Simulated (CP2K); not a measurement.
# C2H8AlFSi (SMILES C[SiH]([AlH2])CF) at PM6

What is the energy difference between two shapes of C2H8AlFSi at PM6? 

The results are computed with CP2K 2026.2.

1 further run of the same task is left out (set aside as unsound or not needed).

### 1 The molecule

C2H8AlFSi: 13 atoms, total charge 0, spin state singlet. As SMILES, `C[SiH]([AlH2])CF`. Geometry: a rough force-field guess. This is one conformer, not always the lowest.

Bond lengths: C1–Si2 1.858 Å, Si2–Al3 2.336 Å, Si2–C4 1.862 Å, C4–F5 1.430 Å, C1–H6 1.177 Å, C1–H7 1.096 Å, C1–H8 1.054 Å, Si2–H9 1.518 Å, Al3–H10 1.622 Å, Al3–H11 1.595 Å, C4–H12 1.063 Å, C4–H13 1.138 Å. Some angles: C1–Si2–Al3 107.1°, C1–Si2–C4 113.6°, Al3–Si2–C4 107.2°, Si2–C4–F5 107.6°, C1–Si2–H9 109.6°, Al3–Si2–H9 110.0°, C4–Si2–H9 109.2°, Si2–C1–H6 106.2°, Si2–C1–H7 109.0°, Si2–C1–H8 110.1°.

### 2 Energy and forces at PM6

Contents of molecule.pdb:

```
HETATM    1 C    MOL A   1      -1.275  -0.979   0.710  1.00  0.00           C
HETATM    2 Si   MOL A   1       0.080   0.266   0.456  1.00  0.00          SI
HETATM    3 Al   MOL A   1       2.009  -0.922  -0.114  1.00  0.00          AL
HETATM    4 C    MOL A   1      -0.259   1.464  -0.928  1.00  0.00           C
HETATM    5 F    MOL A   1      -1.469   2.157  -0.612  1.00  0.00           F
HETATM    6 H    MOL A   1      -2.245  -0.361   0.962  1.00  0.00           H
HETATM    7 H    MOL A   1      -1.464  -1.498  -0.237  1.00  0.00           H
HETATM    8 H    MOL A   1      -1.031  -1.622   1.509  1.00  0.00           H
HETATM    9 H    MOL A   1       0.308   1.040   1.742  1.00  0.00           H
HETATM   10 H    MOL A   1       3.408  -0.135  -0.345  1.00  0.00           H
HETATM   11 H    MOL A   1       1.988  -2.515  -0.194  1.00  0.00           H
HETATM   12 H    MOL A   1       0.530   2.164  -1.059  1.00  0.00           H
HETATM   13 H    MOL A   1      -0.561   0.909  -1.875  1.00  0.00           H
END
```

Contents of job.inp:

```
&GLOBAL
   PROJECT_NAME job
   RUN_TYPE ENERGY_FORCE
   PRINT_LEVEL MEDIUM
&END GLOBAL

&FORCE_EVAL
   METHOD QUICKSTEP
   &DFT
      CHARGE 0
      MULTIPLICITY 1
      &QS
         METHOD PM6
         EPS_DEFAULT 1.0E-10
         &SE
            &COULOMB
               CUTOFF [angstrom] 50
               RC_RANGE [angstrom] 0
            &END COULOMB
            &EXCHANGE
               CUTOFF [angstrom] 50
               RC_RANGE [angstrom] 0
            &END EXCHANGE
         &END SE
      &END QS
      &POISSON
         PERIODIC NONE
         POISSON_SOLVER ANALYTIC
      &END POISSON
      &SCF
         SCF_GUESS ATOMIC
         EPS_SCF 1.0E-07
         MAX_SCF 50
         &OT ON
            MINIMIZER DIIS
            PRECONDITIONER FULL_SINGLE_INVERSE
         &END OT
         &OUTER_SCF
            EPS_SCF 1.0E-07
            MAX_SCF 10
         &END OUTER_SCF
      &END SCF
      &PRINT
         &MOMENTS
            PERIODIC F
            REFERENCE COM
            MAX_MOMENT 1
         &END MOMENTS
         &MO_CUBES
            NLUMO 1
            NHOMO -1
            WRITE_CUBE F
         &END MO_CUBES
         &HIRSHFELD OFF
         &END HIRSHFELD
      &END PRINT
   &END DFT
   &SUBSYS
      &CELL
         ABC [angstrom] 15.7 14.7 13.6
         PERIODIC NONE
      &END CELL
      &TOPOLOGY
         COORD_FILE_NAME molecule.pdb
         COORD_FILE_FORMAT PDB
         CONN_FILE_FORMAT OFF
         &CENTER_COORDINATES
         &END CENTER_COORDINATES
      &END TOPOLOGY
   &END SUBSYS
   &PRINT
      &FORCES ON
      &END FORCES
   &END PRINT
&END FORCE_EVAL
```

Launch:

```sh
OMP_NUM_THREADS=1 cp2k.psmp -i job.inp -o job.out
```

Standard output:

```text
CP2K| version string:                                       CP2K version 2026.2
[...]
 GLOBAL| Method name                                                        CP2K
[...]
 GLOBAL| Run type                                                   ENERGY_FORCE
[...]
                             - Atoms:                                         13
[...]
                             - Spherical basis functions:                     38
[...]
 Number of electrons:                                                         30
[...]
     1 OT DIIS     0.80E-01    0.0     0.31069428       -28.4281215663 -2.84E+01
[...]
    13 OT DIIS     0.80E-01    0.0     0.00000009       -34.9070510532 -1.26E-12
  *** SCF run converged in    13 steps ***
  Core-core repulsion energy [eV]:                           1912.26930555315766
  Core Hamiltonian energy [eV]:                             -1535.11279083806880
  Two-electron integral energy [eV]:                        -2654.05136044852088
  Electronic energy [eV]:                                   -2862.13847106232924
  Total energy [eV]:                                         -949.86916550917158
  Atomic reference energy [eV]:                               946.88892903642989
  Heat of formation [kcal/mol]:                               -68.72589117516920
[...]
 SE_DIPOLE| Moment [Debye]         -0.31247123       0.78466448       0.27909646
 SE_DIPOLE| Derivative [a.u.]       0.00000000       0.00000000       0.00000000
 *** WARNING in qs_scf_post_se.F:140 :: Printing of MO cube files not ***
 *** implemented for Semi-Empirical method.                           ***
 ENERGY| Total FORCE_EVAL ( QS ) energy [hartree]            -34.907051053206146
 FORCES| Atomic forces [hartree/bohr]
 FORCES|   Atom     x               y               z               |f|
 FORCES|      1 -2.25304076E-02  4.21689048E-02 -1.36160798E-02   4.97115019E-02
 FORCES|      2  7.62641020E-02 -4.97862063E-02  3.33669664E-03   9.11373312E-02
 FORCES|      3 -6.27129741E-02  5.18024535E-02  2.12790228E-02   8.40785830E-02
 FORCES|      4 -5.35941768E-02 -6.41559973E-03 -4.30717296E-03   5.41483836E-02
 FORCES|      5  2.98366207E-02 -8.82088015E-03 -6.88159277E-03   3.18651562E-02
 FORCES|      6  2.34135003E-02 -2.09116533E-02 -4.78870118E-03   3.17556436E-02
 FORCES|      7 -3.68138960E-03 -6.59673868E-03  2.72277463E-03   8.03013650E-03
 FORCES|      8 -7.88217933E-04 -1.71597651E-02  1.45984352E-02   2.25431394E-02
 FORCES|      9  1.73888524E-03 -5.81550757E-03 -9.00857475E-03   1.08627008E-02
 FORCES|     10 -1.33252731E-02 -1.16340547E-02  1.12914496E-03   1.77253801E-02
 FORCES|     11  3.80060775E-03  7.27139554E-03 -8.71974370E-04   8.25094853E-03
 FORCES|     12  1.14881966E-02  1.71932450E-02 -8.48337025E-03   2.23507026E-02
 FORCES|     13  1.00905264E-02  8.70440670E-03  4.89139181E-03   1.41954617E-02
[...]
```

It took 1.8 s on 1 thread of Intel Xeon Platinum 8488C (Sapphire Rapids), shared host; peak memory 0.19 GiB.

### 3 The distorted shape at the same level

Contents of molecule.pdb:

```
HETATM    1 C    MOL A   1      -1.137  -0.983   0.758  1.00  0.00           C
HETATM    2 Si   MOL A   1       0.169   0.353   0.547  1.00  0.00          SI
HETATM    3 Al   MOL A   1       2.080  -0.904  -0.053  1.00  0.00          AL
HETATM    4 C    MOL A   1      -0.315   1.438  -0.855  1.00  0.00           C
HETATM    5 F    MOL A   1      -1.515   2.173  -0.519  1.00  0.00           F
HETATM    6 H    MOL A   1      -2.254  -0.341   0.970  1.00  0.00           H
HETATM    7 H    MOL A   1      -1.422  -1.460  -0.356  1.00  0.00           H
HETATM    8 H    MOL A   1      -1.040  -1.750   1.617  1.00  0.00           H
HETATM    9 H    MOL A   1       0.376   1.127   1.794  1.00  0.00           H
HETATM   10 H    MOL A   1       3.370  -0.225  -0.338  1.00  0.00           H
HETATM   11 H    MOL A   1       1.969  -2.577  -0.296  1.00  0.00           H
HETATM   12 H    MOL A   1       0.697   2.138  -1.003  1.00  0.00           H
HETATM   13 H    MOL A   1      -0.525   0.906  -1.911  1.00  0.00           H
END
```

Contents of job.inp:

```
&GLOBAL
 PROJECT_NAME job
 RUN_TYPE ENERGY_FORCE
 PRINT_LEVEL MEDIUM
&END GLOBAL

&FORCE_EVAL
 METHOD QS
 &DFT
  CHARGE 0
  MULTIPLICITY 1
  &QS
   METHOD PM6
   EPS_DEFAULT 1.0E-10
   &SE
    &COULOMB
     CUTOFF [angstrom] 50
     RC_RANGE [angstrom] 0
    &END COULOMB
    &EXCHANGE
     CUTOFF [angstrom] 50
     RC_RANGE [angstrom] 0
    &END EXCHANGE
   &END SE
  &END QS
  &POISSON
   PERIODIC NONE
   POISSON_SOLVER ANALYTIC
  &END POISSON
  &SCF
   SCF_GUESS ATOMIC
   EPS_SCF 1.0E-07
   MAX_SCF 50
   &OT ON
    MINIMIZER DIIS
    PRECONDITIONER FULL_SINGLE_INVERSE
   &END OT
   &OUTER_SCF
    EPS_SCF 1.0E-07
    MAX_SCF 10
   &END OUTER_SCF
  &END SCF
  &PRINT
   &MOMENTS
    PERIODIC F
    REFERENCE COM
    MAX_MOMENT 1
   &END MOMENTS
   &MO_CUBES
    NLUMO 1
    NHOMO -1
    WRITE_CUBE F
   &END MO_CUBES
   &HIRSHFELD OFF
   &END HIRSHFELD
  &END PRINT
 &END DFT
 &SUBSYS
  &CELL
   ABC [angstrom] 15.6 14.8 13.7
   PERIODIC NONE
  &END CELL
  &TOPOLOGY
   COORD_FILE_NAME molecule.pdb
   COORD_FILE_FORMAT PDB
   CONN_FILE_FORMAT OFF
   &CENTER_COORDINATES
   &END CENTER_COORDINATES
  &END TOPOLOGY
 &END SUBSYS
 &PRINT
  &FORCES ON
  &END FORCES
 &END PRINT
&END FORCE_EVAL
```

Launch:

```sh
OMP_NUM_THREADS=1 cp2k.psmp job.inp > job.out
```

Standard output (excerpt; [...] marks lines left out):

```text
CP2K| version string:                                       CP2K version 2026.2
[...]
 GLOBAL| Method name                                                        CP2K
[...]
 GLOBAL| Run type                                                   ENERGY_FORCE
[...]
                             - Atoms:                                         13
[...]
                             - Spherical basis functions:                     38
[...]
 Number of electrons:                                                         30
[...]
     1 OT DIIS     0.80E-01    0.0     0.30638352       -28.6165620535 -2.86E+01
[...]
    16 OT DIIS     0.80E-01    0.0     0.00000007       -34.8536748875 -2.31E-12
  *** SCF run converged in    16 steps ***
  Core-core repulsion energy [eV]:                           1882.40520904375398
  Core Hamiltonian energy [eV]:                             -1527.21578603507487
  Two-electron integral energy [eV]:                        -2607.21229836998418
  Electronic energy [eV]:                                   -2830.82193522006719
  Total energy [eV]:                                         -948.41672617631309
  Atomic reference energy [eV]:                               946.88892903642989
  Heat of formation [kcal/mol]:                               -35.23184181312803
[...]
 SE_DIPOLE| Moment [Debye]         -0.46542657       0.37416959       0.36786423
 SE_DIPOLE| Derivative [a.u.]       0.00000000       0.00000000       0.00000000
 *** WARNING in qs_scf_post_se.F:140 :: Printing of MO cube files not ***
 *** implemented for Semi-Empirical method.                           ***
 ENERGY| Total FORCE_EVAL ( QS ) energy [hartree]            -34.853674887534964
[...]
```

Run time: 2 s. Hardware: 1 thread of Intel Xeon Platinum 8488C (Sapphire Rapids), shared host; peak memory 0.19 GiB.

### 4 Results

At PM6:

| quantity | value |
| --- | --- |
| first shape: total energy | -34.90705 Eh |
| first shape: dipole moment | 0.89 D |
| first shape: heat of formation at this unrelaxed shape | -68.7 kcal/mol |
| first shape: largest force on an atom | 4.686 eV/Å |
| distorted shape: total energy | -34.85367 Eh |
| distorted shape: dipole moment | 0.70 D |
| distorted shape: heat of formation at this unrelaxed shape | -35.2 kcal/mol |
| distorted shape: largest force on an atom | 6.378 eV/Å |
| energy change with the atoms displaced | 1.452 eV |

What this shows: With the atoms displaced the energy rises by 1.45 eV (140 kJ/mol). The first shape isn't relaxed at this level, so the change isn't measured from a minimum. The largest force (first shape) is 4.69 eV/Å: the shape isn't a stationary point for this species at this level.
